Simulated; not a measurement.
A first try at vertical spin-state energies of CH6BNS, SMILES BNCS, using the DFT code, driven from Python.

`ch6bns.py`
```python
"""Gap between spin states of CH6BNS at one geometry."""

import logging
import sys

import dft as az

logging.basicConfig(stream=sys.stdout, format="%(name)s: %(message)s")
logger = logging.getLogger("calc")
logger.setLevel(logging.INFO)

GEOMETRY = """
B    -1.24590    0.91130   -0.04500
N    -0.02070    0.53160    0.67140
C     0.29610   -0.86030    0.36750
S     1.07120   -1.05430   -1.31270
H    -1.33540    0.95370   -1.25570
H    -2.23310    1.33140    0.56190
H     0.78640    1.15930    0.35640
H    -0.51300   -1.51200    0.51160
H     1.10840   -1.17740    1.14510
H     2.16900   -0.33450   -0.99760
"""


def main() -> None:
    geometry = az.Crystal.molecule()
    for line in GEOMETRY.strip().splitlines():
        symbol, *xyz = line.split()
        geometry = geometry.atom(symbol, [float(v) for v in xyz])

    calculation = geometry.basis(gaussian="aug-cc-pVDZ").functional("pbe0")
    found = {}
    for unpaired in [0, 2]:
        summary = calculation.spin("collinear", total=unpaired).run(threads=1, backend="cpu").report
        s = unpaired / 2
        found[unpaired] = summary["free_energy_ev"]
        logger.info(f"2S+1 = {unpaired + 1}: E = {found[unpaired]:.5f} eV, <S^2> = {abs(summary['mean_field']['state']['spin_squared']):.3f} (pure state {s * (s + 1):.2f})")
    lowest = min(found, key=found.get)
    for unpaired, e in found.items():
        logger.info(f"multiplicity {unpaired + 1}: {23.060548 * (e - found[lowest]):.1f} kcal/mol above the lowest")


if __name__ == "__main__":
    main()
```

Running `python ch6bns.py` prints:
```text
Traceback (most recent call last):
  File "ch6bns.py", line 45, in <module>
    main()
    ~~~~^^
  File "ch6bns.py", line 32, in main
    calculation = geometry.basis(gaussian="aug-cc-pVDZ").functional("pbe0")
                  ^^^^^^^^^^^^^^
AttributeError: 'Crystal' object has no attribute 'basis'
```

Why does it end like this?

The fault: settings are called on the crystal, without .calculation(). The change:

```diff
--- before
+++ after
@@ -31,3 +31,3 @@
 
-    calculation = geometry.basis(gaussian="aug-cc-pVDZ").functional("pbe0")
+    calculation = geometry.calculation().basis(gaussian="aug-cc-pVDZ").functional("pbe0")
     found = {}
```

The mended script runs so:

```console
$ python ch6bns.py
calc: 2S+1 = 1: E = -14127.96479 eV, <S^2> = 0.000 (pure state 0.00)
calc: 2S+1 = 3: E = -14124.85259 eV, <S^2> = 2.007 (pure state 2.00)
calc: multiplicity 1: 0.0 kcal/mol above the lowest
calc: multiplicity 3: 71.8 kcal/mol above the lowest
```

Total energies depend on the basis set; only differences at equal settings carry meaning. The geometry is a force-field or estimated start, not a minimum of this method, and the basis set is short of its limit. All parts are taken at fixed geometry, without zero-point energy. The whole script took 29 s on 1 thread of Arm Neoverse V2 (shared host), peak memory 0.48 GiB.
